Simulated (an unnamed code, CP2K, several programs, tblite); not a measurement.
Energy against volume for Mg2TeS as one 4-atom ordering (P3m1) on the wurtzite lattice, at fixed shape and fractional coordinates, computed by several methods (PBE and r2SCAN, where shown, with plane waves in the unnamed code); the cell shown is that of r2SCAN. With free coordinates or axes held, a curve is too stiff, and on another method's shape its minimum isn't the method's own volume. It is trigonal, P3m1 (No. 156); conventional cell a = 4.292 Å, c = 6.981 Å, 27.84 Å³ an atom. S has 4 Mg at 2.44–2.55 Å; Te has 4 Mg at 2.72–2.80 Å; Mg has 1 S at 2.44 Å and 3 Te at 2.72 Å; Mg has 3 S at 2.55 Å and 1 Te at 2.80 Å. The structure was generated, not taken from experiment, and needn't be the ground state; spin polarisation is off. Energies count from each curve's lowest point; fits are third-order Birch-Murnaghan.

```cif
data_structure
_symmetry_space_group_name_H-M 'P3m1'
_symmetry_Int_Tables_number 156
_cell_length_a 4.2920
_cell_length_b 4.2920
_cell_length_c 6.9812
_cell_angle_alpha 90.000
_cell_angle_beta 90.000
_cell_angle_gamma 120.000
_cell_volume 111.37
loop_
_atom_site_label
_atom_site_type_symbol
_atom_site_symmetry_multiplicity
_atom_site_Wyckoff_symbol
_atom_site_fract_x
_atom_site_fract_y
_atom_site_fract_z
_atom_site_occupancy
S1 S 1 c 0.66667 0.33333 0.00578 1
Te1 Te 1 b 0.33333 0.66667 0.49519 1
Mg1 Mg 1 c 0.66667 0.33333 0.65560 1
Mg2 Mg 1 b 0.33333 0.66667 0.09343 1
```

PBE/DZVP (CP2K), on the shape of the cell shown:
```tsv
V (Å³/atom)	E (meV/atom)
24.502	114.93
26.173	44.75
27.843	6.98
29.514	0.00
31.184	15.89
```
The points scatter about a smooth fit, so no fit is quoted.

**Question.** light PBE (260 eV, its own mesh), on the shape of the cell shown, gives
```
V (Å³/atom)  E (meV/atom)
     25.616         42.96
     26.730         12.10
     27.843          0.00
     28.957          1.10
     30.071         13.18
     31.184         34.36
```
What equilibrium volume and bulk modulus follow?

**Answer.** V₀ = 28.27 Å³ an atom and B₀ = 46 GPa.

GFN1-xTB (tblite), on the shape of the cell shown, as a cluster of 72 atoms at the zone centre:

| V (Å³/atom) | E (meV/atom) |
| --- | --- |
| 24.502 | 0.00 |
| 26.173 | 0.55 |
| 27.843 | 30.86 |
| 29.514 | 80.94 |
| 31.184 | 144.35 |

This method gives a far smaller gap than DFT, or none.
The lowest point is an end point, so the minimum isn't bracketed.

**Question.** r2SCAN, on the shape of its own relaxed cell, gives
```csv
V (Å³/atom),E (meV/atom)
26.173,16.23
27.008,3.84
27.843,0.00
28.679,3.51
29.514,13.33
```
What equilibrium volume and bulk modulus follow?

**Answer.** V₀ = 27.84 Å³ an atom and B₀ = 47 GPa.

PBE/SZV (CP2K), on the shape of the cell shown:
```csv
V (Å³/atom),E (meV/atom)
24.502,128.81
26.173,60.90
27.843,18.88
29.514,1.19
31.184,0.00
```
The lowest point is an end point, so the minimum isn't bracketed.

Spin-orbit coupling is left out, which matters wherever the heavy atoms make up the band edges.

Wall time of the runs, where recorded: PBE single point in the unnamed code (6 runs, 4 atoms), 0.99 to 1.5 s each on 2 threads; r2SCAN single point in the unnamed code (5 runs, 4 atoms), 7.7 to 8.7 s each on 2 threads. They ran on Arm Neoverse V1. The times give a sense of scale, and aren't a controlled comparison. The hosts were shared, and the unnamed code was a development build.
